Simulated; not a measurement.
**Monolayer of SiS2, 3 atoms, biaxial strain -4.0 %**

Wanted: energy and frontier levels of the defect-free cell (PBEsol, HSE06 and r²SCAN).

Program: an electronic-structure code, PAW, plane waves. These are calculated values, not measurements.

### Step 1. The system as built

3 atoms (1 Si, 2 S); a = 3.134 Å, b = 3.134 Å, c = 18.000 Å, α = 90.00°, β = 90.00°, γ = 120.00°.

Steps to follow: (2) PBEsol relaxation at a 9×9×1 mesh, on 7 threads of Arm Neoverse-V2; (3) HSE06 single point at a 6×6×1 mesh, on 7 threads of Arm Neoverse-V2; (4) r²SCAN single point at a 6×6×1 mesh, on 7 threads of Arm Neoverse-V2.

### Step 2. Relaxing the atoms with PBEsol

The input, in.yaml:

```yaml
crystal:
  lattice:
    - [3.133714, 0.000000, 0.000000]
    - [-1.566856, 2.713875, 0.000000]
    - [0.000000, 0.000000, 18.000000]
  atoms:
    - { symbol: Si, position: [0.000000, 0.000000, 0.500000] }
    - { symbol: S, position: [0.333333, 0.666667, 0.573410] }
    - { symbol: S, position: [0.666667, 0.333333, 0.426590] }
kpoints:
  mp_grid: { grid: [9, 9, 1] }
hamiltonian:
  xc: pbesol
scf:
  occupations: { method: fermi_dirac, width: 0.01 }
relax:
  f_tol: 0.03
  max_steps: 80
  escape_saddle: false
  adjacent_minimum: "off"
output:
  forces: true
  eigenvalues: true
  populations: true
```

On the command line:

```bash
$ dft run in.yaml --threads 7 --pin off --max-ram 13300MiB --runs-dir r --events-out ev --progress --plain
```

Further steps of the session: HSE06 on the final geometry; r²SCAN single point.

What does the calculation give? Wanted: for each run, top filled to lowest empty; top filled below vacuum; energy.

The runs gave:

| level | time | k points | top filled to lowest empty (eV) | top filled below vacuum (eV) | energy (eV/atom) |
| --- | --- | --- | --- | --- | --- |
| PBEsol, relaxation | 0.8 s (7 CPU threads) | 9×9×1 | 1.19 | 5.81 | -797.6839 |
| HSE06 | 5.6 s (7 CPU threads) | 6×6×1 | 2.12 | 6.45 | -814.3310 |
| r²SCAN | 0.8 s (7 CPU threads) | 6×6×1 | 1.62 | 6.13 | -817.4377 |

| quantity | value |
| --- | --- |
| relaxation | 3 recorded steps, 0.02 eV gained |
| largest shift | 0.03 Å (S2 and others alike) |

**In words.** Relaxation gains 0.02 eV, with shifts up to 0.03 Å (S2 and others alike). At the same k points, r²SCAN gives a spacing 0.49 eV smaller than the 2.12 eV of HSE06. Rows on different k points differ by sampling as well as by level.
